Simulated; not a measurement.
# LiBSbO4 (element-swapped structure, charge -1): how the settings move a single-point run, part 2 of 2

Aim: see which settings change the result for LiBSbO4 (element-swapped structure, charge -1), by how much, and at what cost.

Reference level DFT PBE, plane waves, PAW, scalar-relativistic, no spin polarisation.

### 4 Variant: ecutrho_ratio 8

File input.yaml:

```yaml
crystal:
  lattice:
    - [0.0, 4.786544, 0.0]
    - [4.786544, 0.0, 0.0]
    - [2.393272, 2.393272, -3.668911]
  atoms:
    - { symbol: B, position: [0.75, 0.25, 0.5] }
    - { symbol: O, position: [0.4177, 0.3012, 0.7358] }
    - { symbol: O, position: [0.6988, 0.1535, 0.2642] }
    - { symbol: O, position: [0.8465, 0.963, 0.7358] }
    - { symbol: O, position: [0.037, 0.5823, 0.2642] }
    - { symbol: Sb, position: [0.0, 0.0, 0.0] }
    - { symbol: Li, position: [0.5, 0.5, 0.0] }
  symmetry: { tolerance: 0.0003 }
kpoints:
  mp_grid: { grid: [5, 5, 5], shift: [0, 0, 0] }
magnetization:
  spin_polarized: false
scf:
  occupations: { method: fermi_dirac, width: 0.0211 }
hamiltonian:
  pseudopotentials: { kind: paw }
  xc: pbe
total_charge: -1
basis:
  ecutwfc: 420
  ecutrho_ratio: 8
output:
  forces: true
  stress: true
  eigenvalues: true
```

Launch:

```
$ dft run input.yaml --threads 1 --pin off --max-ram 2560MiB --backend cpu --events-out ev --progress --plain --runs-dir out
```

The log of the run (excerpt; [...] marks lines left out):

```text
Warning: RAYON_NUM_THREADS=1 ignored (pool sized by the plan → 1); use --threads N
[...]
Pseudopotentials: kind: paw
Pseudopotential: B, paw, valence charge 3, recommended cutoff 420 eV (normal), B.paw
Pseudopotential: O, paw, valence charge 6, recommended cutoff 420 eV (normal), O.paw
Pseudopotential: Sb, paw, valence charge 15, recommended cutoff 420 eV (normal), Sb.paw
Pseudopotential: Li, paw, valence charge 3, recommended cutoff 420 eV (normal), Li.paw
Functional definition: PBE
[...]
Crystal: 7 atoms, lattice volume = 84.058 Å³
Basis set: ecut = 420 eV, 1629 PW (Γ), exchange–correlation on 96×96×96 points (8 copies of the dense FFT grid, shifted against one another)
Bands: 30, of which v1, the nominal top of the filled ones, is band 23 counted from 1 (22 counted from 0)
Symmetry: 4 space group operations
Space group: I-4 (ITA 82), of the structure as read, at distance tolerance 1.3e-3 Å
[...]
SCF iter   8: F=-9106.217977 eV  HF=-9106.217977 eV  |F-HF|=4.89e-9  |Δ(HF+E_count)|=   8.26e-7  Δρ=2.66e-6  dr2=4.24e-9  ethr=2.17e-10  ⟨swp⟩=11.6  Hψ=2823  notcnv=0
[...]
SCF converged after 8 iterations
Free energy (F): -9106.217977 eV
[...]
E sigma→0 (E₀):  -9106.217977 eV
Fermi energy:    10.181422 eV
[...]
--- Forces (eV/Å), atoms counted from 1 ---
  atom   1  B      0.00000000    -0.00000000     0.00000000
  atom   2  O      2.04894986     6.14226158     3.84227256
  atom   3  O      6.14226158    -2.04894986    -3.84227256
  atom   4  O     -2.04894986    -6.14226158     3.84227256
  atom   5  O     -6.14226158     2.04894986    -3.84227256
  atom   6  Sb    -0.00000000    -0.00000000     0.00000000
  atom   7  Li     0.00000000    -0.00000000     0.00000000
[...]
--- Stress (GPa, compression-positive) ---
       22.466641       0.000010      -0.000000
       -0.000010      22.466641       0.000000
       -0.000000       0.000000      16.791378
  P = ⅓ Tr σ = 20.5749 GPa (205.749 kbar)
--- Band table (eV; the first three rows and the last of 21) ---
[...]
```

Wall time 5.8 s (1 thread of Arm Neoverse V2, shared host); peak memory 0.4 GiB.

Changing the numerical grids hardly moves the energy: 0.0 meV/atom.

### 5 Changed: scf.algorithm direct_min, mixing.algorithm broyden, mixing.beta 0.2, mixing.ndim 16

File input.yaml:

```yaml
crystal:
  lattice:
    - [0.0, 4.786544, 0.0]
    - [4.786544, 0.0, 0.0]
    - [2.393272, 2.393272, -3.668911]
  atoms:
    - { symbol: B, position: [0.75, 0.25, 0.5] }
    - { symbol: O, position: [0.4177, 0.3012, 0.7358] }
    - { symbol: O, position: [0.6988, 0.1535, 0.2642] }
    - { symbol: O, position: [0.8465, 0.963, 0.7358] }
    - { symbol: O, position: [0.037, 0.5823, 0.2642] }
    - { symbol: Sb, position: [0.0, 0.0, 0.0] }
    - { symbol: Li, position: [0.5, 0.5, 0.0] }
  symmetry: { tolerance: 0.0003 }
kpoints:
  mp_grid: { grid: [5, 5, 5], shift: [0, 0, 0] }
magnetization:
  spin_polarized: false
scf:
  occupations: { method: fermi_dirac, width: 0.0211 }
  algorithm: direct_min
  mixing: { algorithm: broyden, beta: 0.2, ndim: 16 }
hamiltonian:
  pseudopotentials: { kind: paw }
  xc: pbe
total_charge: -1
basis:
  ecutwfc: 420
output:
  forces: true
  stress: true
  eigenvalues: true
  write_density: true
  write_potential: true
  elf: true
  volumetric_format: npy
```

Launch:

```
$ dft run input.yaml --threads 1 --pin off --max-ram 2560MiB --backend cpu --events-out ev --progress --plain --runs-dir out
```

The log of the run (excerpt; [...] marks lines left out):

```text
Warning: RAYON_NUM_THREADS=1 ignored (pool sized by the plan → 1); use --threads N
[...]
Pseudopotentials: kind: paw
Pseudopotential: B, paw, valence charge 3, recommended cutoff 420 eV (normal), B.paw
Pseudopotential: O, paw, valence charge 6, recommended cutoff 420 eV (normal), O.paw
Pseudopotential: Sb, paw, valence charge 15, recommended cutoff 420 eV (normal), Sb.paw
Pseudopotential: Li, paw, valence charge 3, recommended cutoff 420 eV (normal), Li.paw
Functional definition: PBE
[...]
Crystal: 7 atoms, lattice volume = 84.058 Å³
Basis set: ecut = 420 eV, 1629 PW (Γ), exchange–correlation on 64×64×72 points (8 copies of the dense FFT grid, shifted against one another)
Bands: 30, of which v1, the nominal top of the filled ones, is band 23 counted from 1 (22 counted from 0)
Symmetry: 4 space group operations
Space group: I-4 (ITA 82), of the structure as read, at distance tolerance 1.3e-3 Å
[...]
SCF converged after 7 iterations
Stability not checked: this state was not tested for a lower state beside it, because a direct minimisation reached the state, and no test of it is asked (direct_minimisation; see scf.lower_state_search)
Free energy (F): -9106.217955 eV
[...]
E sigma→0 (E₀):  -9106.217955 eV
Fermi energy:    10.181371 eV
[...]
--- Forces (eV/Å), atoms counted from 1 ---
  atom   1  B      0.00000000    -0.00000000     0.00000000
  atom   2  O      2.04893940     6.14220986     3.84224015
  atom   3  O      6.14220986    -2.04893940    -3.84224015
  atom   4  O     -2.04893940    -6.14220986     3.84224015
  atom   5  O     -6.14220986     2.04893940    -3.84224015
  atom   6  Sb    -0.00000000    -0.00000000     0.00000000
  atom   7  Li     0.00000000     0.00000000     0.00000000
[...]
--- Stress (GPa, compression-positive) ---
       22.466594       0.000009      -0.000000
       -0.000009      22.466594       0.000000
       -0.000000       0.000000      16.791602
  P = ⅓ Tr σ = 20.5749 GPa (205.749 kbar)
--- Band table (eV; the first three rows and the last of 21) ---
[...]
```

Wall time 17 s (1 thread of Arm Neoverse V2, shared host); peak memory 0.38 GiB.

With the changed solver and mixing the energy agrees within 0.5 meV/atom.

### 6 Changing settings: xc_grid 1, spin_polarized left out

File input.yaml:

```yaml
crystal:
  lattice:
    - [0.0, 4.786544, 0.0]
    - [4.786544, 0.0, 0.0]
    - [2.393272, 2.393272, -3.668911]
  atoms:
    - { symbol: B, position: [0.75, 0.25, 0.5] }
    - { symbol: O, position: [0.4177, 0.3012, 0.7358] }
    - { symbol: O, position: [0.6988, 0.1535, 0.2642] }
    - { symbol: O, position: [0.8465, 0.963, 0.7358] }
    - { symbol: O, position: [0.037, 0.5823, 0.2642] }
    - { symbol: Sb, position: [0.0, 0.0, 0.0] }
    - { symbol: Li, position: [0.5, 0.5, 0.0] }
  symmetry: { tolerance: 0.0003 }
kpoints:
  mp_grid: { grid: [5, 5, 5], shift: [0, 0, 0] }
scf:
  occupations: { method: fermi_dirac, width: 0.0211 }
hamiltonian:
  pseudopotentials: { kind: paw }
  xc: pbe
total_charge: -1
basis:
  ecutwfc: 420
  xc_grid: 1
output:
  forces: true
  stress: true
  eigenvalues: true
```

Launch:

```
$ dft run input.yaml --threads 1 --pin off --max-ram 2560MiB --backend cpu --events-out ev --progress --plain --runs-dir out
```

The log of the run (excerpt; [...] marks lines left out):

```text
Warning: RAYON_NUM_THREADS=1 ignored (pool sized by the plan → 1); use --threads N
[...]
Pseudopotentials: kind: paw
Pseudopotential: B, paw, valence charge 3, recommended cutoff 420 eV (normal), B.paw
Pseudopotential: O, paw, valence charge 6, recommended cutoff 420 eV (normal), O.paw
Pseudopotential: Sb, paw, valence charge 15, recommended cutoff 420 eV (normal), Sb.paw
Pseudopotential: Li, paw, valence charge 3, recommended cutoff 420 eV (normal), Li.paw
Functional definition: PBE
[...]
Crystal: 7 atoms, lattice volume = 84.058 Å³
Basis set: ecut = 420 eV, 1629 PW (Γ)
Bands: 30, of which v1, the nominal top of the filled ones, is band 23 counted from 1 (22 counted from 0)
Symmetry: 4 space group operations
Space group: I-4 (ITA 82), of the structure as read, at distance tolerance 1.3e-3 Å
k-points: 21 of 125 (time reversal used)
[...]
SCF iter   8: F=-9106.218055 eV  HF=-9106.218055 eV  |F-HF|=4.85e-9  |Δ(HF+E_count)|=   8.25e-7  Δρ=2.66e-6  dr2=4.24e-9  ethr=2.17e-10  ⟨swp⟩=11.6  Hψ=2823  notcnv=0
[...]
SCF converged after 8 iterations
Free energy (F): -9106.218055 eV
[...]
E sigma→0 (E₀):  -9106.218055 eV
Fermi energy:    10.181462 eV
[...]
--- Forces (eV/Å), atoms counted from 1 ---
  atom   1  B     -0.00000000    -0.00000000     0.00000000
  atom   2  O      2.04898784     6.14230607     3.84230711
  atom   3  O      6.14230607    -2.04898784    -3.84230711
  atom   4  O     -2.04898784    -6.14230607     3.84230711
  atom   5  O     -6.14230607     2.04898784    -3.84230711
  atom   6  Sb    -0.00000000    -0.00000000     0.00000000
  atom   7  Li     0.00000000     0.00000000     0.00000000
[...]
--- Stress (GPa, compression-positive) ---
       22.467388       0.000010      -0.000000
       -0.000010      22.467388       0.000000
       -0.000000       0.000000      16.791906
  P = ⅓ Tr σ = 20.5756 GPa (205.756 kbar)
--- Band table (eV; the first three rows and the last of 21) ---
[...]
```

Wall time 5.5 s (1 thread of Arm Neoverse V2, shared host); peak memory 0.33 GiB.

With the changed numerical grids and spin polarisation the energy stays within 0.5 meV/atom: both runs are without spin polarisation.

### 7 All runs together

The summary covers parts 1 to 2.

| run | ending | energy change | pressure (GPa) | gap (eV) | force (eV/Å) | cycles | time |
| --- | --- | --- | --- | --- | --- | --- | --- |
| reference | converged | 0 | 20.6 | 1.06 | 7.53 | 8 | 5.4 s |
| 1: mp_grid.shift [0.5, 0.5, 0.5], pseudopotentials.kind nc, xc r2scan | converged | not comparable | 32.0 | 1.31 | 8.13 | 11 | 34 s |
| 2: ecutrho_ratio 8 | converged | 0.0 meV/atom | 20.6 | 1.06 | 7.53 | 8 | 5.8 s |
| 3: scf.algorithm direct_min, mixing.algorithm broyden, mixing.beta 0.2, mixing.ndim 16 | converged | 0.0 meV/atom | 20.6 | 1.06 | 7.53 | 7 | 17 s |
| 4: xc_grid 1, spin_polarized left out | converged | 0.0 meV/atom | 20.6 | 1.06 | 7.53 | 8 | 5.5 s |

Times don't compare one to one where runs were asked for different outputs or read a saved state (see the inputs); cycles may leave out searches for a lower state.

Residual by cycle in the longest SCF loop of each run; runs are numbered as in the table. The quantity is the density residual dr2, in eV.

| cycle | reference | run 1 | run 2 | run 3 | run 4 |
| --- | --- | --- | --- | --- | --- |
| 1 | 1.91 | 31.5 | 1.91 | 1.92 | 1.91 |
| 2 | 0.194 | 3.94 | 0.194 | 0.722 | 0.194 |
| 3 | 0.0271 | 0.517 | 0.027 | 0.0114 | 0.027 |
| 4 | 0.00411 | 0.0374 | 0.00411 | 1.1e-4 | 0.00411 |
| 5 | 2.2e-4 | 0.00128 | 2.2e-4 | 7.4e-6 | 2.2e-4 |
| 6 | 7.2e-6 | 1.6e-4 | 7.3e-6 | 6.0e-7 | 7.2e-6 |
| 7 | 4.6e-7 | 2.4e-5 | 4.6e-7 | 5.6e-9 | 4.6e-7 |
| 8 | 4.2e-9 | 1.6e-5 | 4.2e-9 | - | 4.2e-9 |
| 9 | - | 7.7e-7 | - | - | - |
| 10 | - | 1.1e-7 | - | - | - |
| 11 | - | 4.8e-9 | - | - | - |

Of the converged runs whose energies compare with the reference's, none moves it noticeably. Run 1 ran under the cutoff that the potentials recommend, as the log warns, so basis error is mixed into its values, and swamps them where the cutoff is far short. The structure is not at rest: the sound run finds 21 GPa, so these are no properties of the relaxed crystal. 

Caveats on the reference run: the charged cell sits in a uniform background, which enters energy and pressure; the structure is made up and not relaxed.

The gaps are Kohn-Sham values of a semilocal functional, not quasiparticle or optical gaps. Such gaps usually fall short of the measured ones; spin-orbit coupling, left out here, narrows gaps with Sb, so the two errors partly cancel.
